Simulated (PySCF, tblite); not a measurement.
**C3H11B2NSi: geometry, infrared bands and NMR shifts**

Aim: predict the infrared bands and NMR shifts of C3H11B2NSi (`BN1B[SiH2]CCC1`).

The runs use tblite 0.8.0 and PySCF 2.14.0, with density-fitted response routines of our own; the level of theory stands in each step. All values are computed, except where a source is named. Atoms are numbered from 0 throughout.

## Step 1: Starting geometry

18 atoms, charge 0, multiplicity 1; geometry from: force field or distance geometry start.

Bonds of the start (Å): B0–N1 1.51, N1–B2 1.48, B2–Si3 1.96, Si3–C4 1.89, C4–C5 1.53, C5–C6 1.50, C6–N1 1.42, B0–H7 1.18, B0–H8 1.17, B2–H9 1.19, Si3–H10 1.47, Si3–H11 1.45, C4–H12 1.11, C4–H13 1.08, C5–H14 1.13, C5–H15 1.12, C6–H16 1.11, C6–H17 1.12.

## Step 2: Relaxing the molecule with GFN2-xTB

What the job is given:

```
{"job": {"kind": "relax", "xc": "GFN2-xTB", "basis": "xTB"}, "charge": 0, "multiplicity": 1}
B      2.492400     0.684900     0.176600
N      1.227400     0.370300    -0.586800
B      0.221200     1.457900    -0.605600
Si    -1.607700     1.141900     0.015000
C     -1.732900    -0.746700     0.056100
C     -0.361800    -1.150400     0.592400
C      0.733200    -0.954900    -0.421200
H      3.515400     0.566700    -0.405500
H      2.569300     0.822200     1.340200
H      0.357000     2.315300    -1.419200
H     -1.792600     1.578300     1.409300
H     -2.609200     1.755000    -0.828500
H     -1.811400    -1.101500    -0.990600
H     -2.548200    -1.096100     0.670800
H     -0.226300    -0.518400     1.518400
H     -0.396700    -2.199500     0.992400
H      0.375700    -1.305500    -1.414700
H      1.586400    -1.612900    -0.110800
```

Launch:

```console
$ OMP_NUM_THREADS=1 python probes_run.py task.json out
```

One launch serves the whole session: the jobs run in the order shown.

What it wrote:

```text
step      E/eV     max force
  0    -520.50345    3.237
  1    -520.79213    1.217
  2    -520.91537    0.943
  3    -521.04366    1.080
  4    -521.13356    0.868
  5    -521.18225    0.569
  6    -521.22137    0.530
  7    -521.27963    0.928
  8    -521.34458    0.984
  9    -521.40084    0.588
 10    -521.43993    0.478
 11    -521.46954    0.472
 12    -521.49447    0.575
 13    -521.51864    0.401
 14    -521.53835    0.318
 15    -521.55559    0.303
 16    -521.57527    0.419
 17    -521.59742    0.413
 18    -521.61632    0.323
 19    -521.63194    0.309
 20    -521.64843    0.276
 21    -521.66756    0.325
 22    -521.69083    0.353
 23    -521.71791    0.355
 24    -521.74681    0.466
 25    -521.78262    0.530
 26    -521.82463    0.536
 27    -521.86278    0.477
 28    -521.89162    0.832
 29    -521.93094    0.546
 30    -521.98649    0.601
 31    -522.03827    0.527
 32    -522.09384    0.547
 33    -522.13229    0.541
 34    -522.14694    0.699
 35    -522.17440    0.350
 36    -522.18656    0.349
 37    -522.21082    0.326
 38    -522.22360    0.275
 39    -522.23685    0.271
 40    -522.24731    0.237
 41    -522.25567    0.190
 42    -522.26150    0.259
 43    -522.26633    0.153
 44    -522.27186    0.144
 45    -522.27514    0.157
 46    -522.27960    0.142
 47    -522.28411    0.183
 48    -522.28896    0.192
 49    -522.29359    0.166
 50    -522.29767    0.173
 51    -522.30053    0.127
 52    -522.30259    0.124
 53    -522.30431    0.093
 54    -522.30608    0.090
 55    -522.30790    0.085
 56    -522.30905    0.071
 57    -522.31022    0.075
 58    -522.31108    0.062
 59    -522.31175    0.050
 60    -522.31217    0.041
 61    -522.31254    0.044
 62    -522.31294    0.048
 63    -522.31340    0.046
 64    -522.31389    0.054
 65    -522.31446    0.059
 66    -522.31520    0.071
 67    -522.31611    0.066
 68    -522.31705    0.065
 69    -522.31786    0.075
 70    -522.31859    0.068
 71    -522.31936    0.060
 72    -522.32011    0.054
 73    -522.32060    0.047
 74    -522.32088    0.042
 75    -522.32115    0.047
 76    -522.32161    0.066
 77    -522.32236    0.073
 78    -522.32304    0.051
 79    -522.32341    0.033
 80    -522.32363    0.035
 81    -522.32387    0.041
 82    -522.32425    0.059
 83    -522.32472    0.059
 84    -522.32516    0.052
 85    -522.32551    0.045
 86    -522.32579    0.037
 87    -522.32605    0.042
 88    -522.32634    0.035
 89    -522.32664    0.040
 90    -522.32697    0.038
 91    -522.32728    0.038
 92    -522.32751    0.037
 93    -522.32765    0.024
 94    -522.32776    0.025
 95    -522.32787    0.024
 96    -522.32799    0.031
 97    -522.32810    0.027
 98    -522.32823    0.028
 99    -522.32837    0.025
100    -522.32849    0.019
101    -522.32859    0.021
102    -522.32867    0.018
103    -522.32875    0.020
104    -522.32884    0.018
105    -522.32894    0.028
106    -522.32904    0.026
107    -522.32911    0.021
108    -522.32916    0.014
109    -522.32920    0.012
110    -522.32923    0.015
111    -522.32927    0.015
112    -522.32931    0.017
113    -522.32937    0.020
114    -522.32945    0.022
115    -522.32956    0.021
116    -522.32967    0.026
117    -522.32978    0.031
118    -522.32990    0.029
119    -522.33007    0.031
120    -522.33030    0.040
121    -522.33061    0.056
122    -522.33091    0.047
123    -522.33114    0.031
124    -522.33127    0.024
125    -522.33136    0.027
126    -522.33145    0.029
127    -522.33155    0.025
128    -522.33165    0.024
129    -522.33173    0.018
130    -522.33178    0.013
131    -522.33181    0.012
132    -522.33183    0.011
133    -522.33185    0.009
```

Step by step: (not every step is listed)

| step | energy from step 0 (eV) | largest force (eV/Å) |
| --- | --- | --- |
| 0 | 0.0000 | 3.2367 |
| 1 | -0.2887 | 1.2174 |
| 2 | -0.4119 | 0.9433 |
| 3 | -0.5402 | 1.0800 |
| 4 | -0.6301 | 0.8677 |
| 5 | -0.6788 | 0.5692 |
| 6 | -0.7179 | 0.5301 |
| 7 | -0.7762 | 0.9282 |
| 8 | -0.8411 | 0.9842 |
| 20 | -1.1450 | 0.2758 |
| 32 | -1.5904 | 0.5471 |
| 44 | -1.7684 | 0.1440 |
| 56 | -1.8056 | 0.0713 |
| 68 | -1.8136 | 0.0646 |
| 80 | -1.8202 | 0.0348 |
| 92 | -1.8241 | 0.0372 |
| 104 | -1.8254 | 0.0184 |
| 116 | -1.8262 | 0.0256 |
| 128 | -1.8282 | 0.0244 |
| 129 | -1.8283 | 0.0182 |
| 130 | -1.8283 | 0.0134 |
| 131 | -1.8284 | 0.0122 |
| 132 | -1.8284 | 0.0114 |
| 133 | -1.8284 | 0.0093 |

Distances of close pairs at the start and the end, largest changes first:

| bond | before (Å) | after (Å) | change (Å) |
| --- | --- | --- | --- |
| B0–N1 | 1.511 | 1.412 | -0.099 |
| N1–B2 | 1.482 | 1.417 | -0.065 |
| N1–C6 | 1.424 | 1.467 | +0.043 |
| C5–H14 | 1.129 | 1.094 | -0.036 |
| Si3–H11 | 1.446 | 1.477 | +0.032 |
| C5–H15 | 1.123 | 1.094 | -0.029 |
| C6–H17 | 1.121 | 1.092 | -0.029 |
| C5–C6 | 1.505 | 1.532 | +0.027 |

The end geometry stands in the next job.

## Step 3: Infrared spectrum with GFN2-xTB

What the job is given:

```
{"job": {"kind": "ir", "xc": "GFN2-xTB", "basis": "xTB"}, "charge": 0, "multiplicity": 1}
B      2.615650     0.612353    -0.117531
N      1.222146     0.415891    -0.234202
B      0.307585     1.493426    -0.333021
Si    -1.614627     1.120752    -0.352753
C     -1.776109    -0.698390     0.233800
C     -0.431061    -1.183531     0.766308
C      0.701046    -0.955222    -0.240309
H      3.044319     1.698661    -0.133065
H      3.329927    -0.310737    -0.004203
H      0.767372     2.572440    -0.345856
H     -2.438986     1.937368     0.561623
H     -2.313941     1.206620    -1.651403
H     -2.077416    -1.345286    -0.591624
H     -2.535096    -0.812911     1.007544
H     -0.185891    -0.662020     1.695650
H     -0.480395    -2.252519     0.993611
H      0.332021    -1.192096    -1.245635
H      1.524698    -1.638482    -0.020591
```

What it wrote:

```text
mode    cm-1     km/mol
  1      65.1      0.15
  2      86.3      0.95
  3     243.2      0.73
  4     296.6      3.23
  5     307.0     10.69
  6     370.6      3.03
  7     372.5      5.53
  8     390.7     25.98
  9     450.3      6.51
 10     531.6      1.27
 11     576.9      6.00
 12     659.3    140.40
 13     672.8     15.28
 14     691.5     15.11
 15     756.9     87.98
 16     779.5    117.94
 17     811.4    256.79
 18     831.5     20.57
 19     853.8    161.03
 20     904.8      7.87
 21     940.6      2.50
 22     973.9      3.95
 23    1003.2      2.32
 24    1080.0     15.41
 25    1103.1      4.59
 26    1142.6      6.15
 27    1184.2     26.23
 28    1192.9      1.03
 29    1244.5     18.89
 30    1274.3     46.05
 31    1300.9      2.28
 32    1336.2     57.55
 33    1346.8     36.43
 34    1381.8    292.97
 35    1483.4      3.28
 36    1489.3      2.48
 37    1499.4      0.38
 38    2143.8    520.15
 39    2157.9    261.08
 40    2613.1    176.82
 41    2620.4     99.88
 42    2669.4    181.92
 43    2914.5     33.29
 44    2944.0     40.88
 45    2965.4     15.86
 46    2974.5     61.66
 47    2977.1     79.42
 48    2995.6     38.56
```

The strongest bands and the atoms that carry them (share of the mass-weighted mode):

| cm⁻¹ | km/mol | atoms |
| --- | --- | --- |
| 659 | 140.4 | H10 34 %, H11 29 %, B2 18 % |
| 811 | 256.8 | H11 43 %, H10 40 % |
| 854 | 161.0 | H8 36 %, H7 35 %, B0 27 % |
| 1382 | 293.0 | N1 40 %, H17 22 %, B2 14 %, B0 12 % |
| 2144 | 520.1 | H11 56 %, H10 41 % |
| 2158 | 261.1 | H10 56 %, H11 41 % |
| 2613 | 176.8 | H8 83 % |
| 2669 | 181.9 | H7 84 % |

## Step 4: Nuclear shieldings: PBE0/pcSseg-1

The job, as its differences from that of step 3:

```diff
@@ -1,2 +1,2 @@
-{"job": {"kind": "ir", "xc": "GFN2-xTB", "basis": "xTB"}, "charge": 0, "multiplicity": 1}
+{"job": {"kind": "nmr", "xc": "PBE0", "basis": "pcSseg-1"}, "charge": 0, "multiplicity": 1}
 B      2.615650     0.612353    -0.117531
```

Level: GIAO PBE0/pcSseg-1 NMR shielding, non-relativistic, gas phase.

What it wrote:

```text
coarse grid: 14936 points
cycle   1  E = -514.3977883574  dE =  6.224e-01  |g| = 3.631e-01  |ddm| = 3.640e+00
cycle   2  E = -514.3896637503  dE =  8.125e-03  |g| = 4.168e-01  |ddm| = 6.927e-01
cycle   3  E = -514.4334370116  dE = -4.377e-02  |g| = 6.847e-02  |ddm| = 4.177e-01
cycle   4  E = -514.4343880316  dE = -9.510e-04  |g| = 2.736e-02  |ddm| = 7.038e-02
cycle   5  E = -514.4345328997  dE = -1.449e-04  |g| = 8.773e-03  |ddm| = 2.284e-02
cycle   6  E = -514.4345509291  dE = -1.803e-05  |g| = 1.245e-03  |ddm| = 8.820e-03
cycle   7  E = -514.4345513689  dE = -4.398e-07  |g| = 2.944e-04  |ddm| = 1.848e-03
final grid: 138056 points
cycle   8  E = -514.4719668269  dE = -4.344e-05  |g| = 8.380e-03  |ddm| = 3.201e-02
cycle   9  E = -514.4719514851  dE =  1.534e-05  |g| = 1.162e-02  |ddm| = 1.786e-02
cycle  10  E = -514.4719850087  dE = -3.352e-05  |g| = 1.264e-03  |ddm| = 1.037e-02
cycle  11  E = -514.4719853431  dE = -3.344e-07  |g| = 3.323e-04  |ddm| = 9.415e-04
cycle  12  E = -514.4719853661  dE = -2.297e-08  |g| = 7.842e-05  |ddm| = 3.314e-04
cycle  13  E = -514.4719853677  dE = -1.608e-09  |g| = 1.774e-05  |ddm| = 1.078e-04
cycle  14  E = -514.4719853678  dE = -8.595e-11  |g| = 4.174e-06  |ddm| = 2.727e-05
converged SCF energy = -514.4719853678

GIAO shielding tensors (ppm)
atom      isotropic    diamagn.    paramagn.     s11        s22        s33       span
  0 B       45.021     194.501    -149.480      3.432     34.496     97.135     93.702
  1 N       28.811     321.837    -293.025   -155.173    -12.307    253.914    409.088
  2 B       33.011     198.667    -165.656    -42.504     23.782    117.756    160.260
  3 Si     440.978     880.527    -439.549    417.520    420.971    484.442     66.922
  4 C      181.183     250.929     -69.746    161.725    187.446    194.378     32.653
  5 C      152.806     248.334     -95.528    138.680    155.257    164.482     25.802
  6 C      125.172     247.847    -122.676    108.982    117.726    148.807     39.825
  7 H       26.272      30.075      -3.803     24.580     26.309     27.927      3.348
  8 H       26.097      30.390      -4.292     22.961     26.509     28.821      5.860
  9 H       24.849      31.004      -6.155     21.680     25.396     27.471      5.791
 10 H       27.723      28.372      -0.649     23.925     26.029     33.214      9.290
 11 H       27.731      28.242      -0.511     23.958     26.138     33.096      9.138
 12 H       30.946      30.660       0.286     26.136     29.113     37.588     11.452
 13 H       30.728      29.663       1.065     25.657     28.178     38.349     12.692
 14 H       30.386      31.905      -1.518     26.642     29.123     35.395      8.753
 15 H       29.382      30.609      -1.227     23.640     28.388     36.119     12.479
 16 H       28.356      31.648      -3.292     25.518     27.483     32.066      6.548
 17 H       27.634      32.007      -4.373     23.008     27.282     32.610      9.602
```

It took 47 s on 1 thread of Arm Neoverse N1, shared host; peak memory 0.82 GiB.

The references, computed at this level on geometries of the same kind, shield at (ppm): 1H TMS 31.72, 13C TMS 186.9, 29Si TMS 349.2, 15N NH3 267.7, 11B BF3·OEt2 100.1. Their shielding less the atom's gives the shift. The references are single molecules in the gas phase, so shifts against H2O, NH3, PH3, H3PO4 or CFCl3 are not on the usual liquid scales and can be off by tens of ppm. Atoms listed in one row are averaged.

| atoms | environment | σ (ppm) | δ (ppm) | δ scaled to CDCl3 |
| --- | --- | --- | --- | --- |
| C6 | sp3 CH2 bonded to N | 125.2 | 61.8 | 58.4 |
| C5 | sp3 CH2 in a ring | 152.8 | 34.1 | 31.4 |
| C4 | sp3 CH2 bonded to Si | 181.2 | 5.7 | 3.7 |
| H9 | hydrogen on a boron bonded to N, Si, in a 6-membered ring | 24.85 | 6.87 | – |
| H7, H8 | hydrogen on a boron bonded to N | 26.18 | 5.53 | – |
| H10, H11 | hydrogen on a silicon bonded to C, B, in a 6-membered ring | 27.73 | 3.99 | – |
| H16, H17 | hydrogen on an sp3 CH2 bonded to N | 27.99 | 3.72 | 3.61 |
| H14, H15 | hydrogen on an sp3 CH2 in a ring | 29.88 | 1.83 | 1.83 |
| H12, H13 | hydrogen on an sp3 CH2 bonded to Si | 30.84 | 0.88 | 0.94 |
| B2 | boron bonded to N, Si, H, in a 6-membered ring | 33.0 | 67.1 | – |
| B0 | boron bonded to N, 2 H | 45.0 | 55.0 | – |
| N1 | nitrogen bonded to C, 2 B, in a 6-membered ring | 28.8 | 238.9 | – |
| Si3 | silicon bonded to C, B, 2 H, in a 6-membered ring | 441.0 | -91.8 | – |

The scaled column applies a straight-line fit of computed shieldings to shifts measured in CDCl3 (root-mean-square error 0.16 ppm for H, 1.9 ppm for C).

The run also stored atomic charges by several schemes (e):

| atoms | Mulliken | IAO | Hirshfeld | ESP fit |
| --- | --- | --- | --- | --- |
| B0 | 0.18 | 0.05 | 0.15 | 0.16 |
| N1 | -0.61 | -0.25 | -0.13 | 0.00 |
| B2 | 0.03 | -0.10 | 0.08 | 0.07 |
| Si3 | 0.47 | 0.57 | 0.26 | 0.25 |
| C4 | -0.52 | -0.53 | -0.16 | -0.17 |
| C5 | -0.25 | -0.25 | -0.07 | 0.03 |
| C6 | 0.00 | -0.15 | -0.01 | -0.15 |

Mayer bond orders: B0–N1 1.18, N1–B2 1.18, B2–Si3 0.94, Si3–C4 0.89, C4–C5 1.03, C5–C6 1.02, C6–N1 0.90.

Ring of atoms N1, B2, Si3, C4, C5, C6: NICS(0) 0.4, NICS(1) -1.7, NICS(1)zz 2.5 ppm (means of both faces).

## Step 5: Summary of results

| quantity | value |
| --- | --- |
| strongest single infrared mode (GFN2-xTB) | 2144 cm⁻¹, 520 km/mol |
| zero-point energy (GFN2-xTB) | 88.1 kcal/mol |
| 13C shifts against TMS (PBE0/pcSseg-1) | 61.8, 34.1, 5.7 ppm |
| 1H shifts against TMS (PBE0/pcSseg-1, means over atoms taken as alike) | 6.87, 5.53, 3.99, 3.72, 1.83, 0.88 ppm |
| 11B shifts against BF3·OEt2 (PBE0/pcSseg-1) | 67.1, 55.0 ppm |
| 15N shifts against NH3 (PBE0/pcSseg-1) | 238.9 ppm |
| 29Si shifts against TMS (PBE0/pcSseg-1) | -91.8 ppm |

What this shows: Relaxing lowered the energy by 1.828 eV in 133 steps; the close pair that moved most is B0–N1, from 1.511 to 1.412 Å. No mode is imaginary among the 48: a minimum at this level. The strongest single mode, at 2144 cm⁻¹, moves mainly H11 and H10. Unscaled tight-binding wavenumbers are off by several per cent, some by more. Its intensities can rank the bands wrongly. At PBE0/pcSseg-1: Shielding is most anisotropic at N1 (span 409 ppm, paramagnetic term -293 ppm).
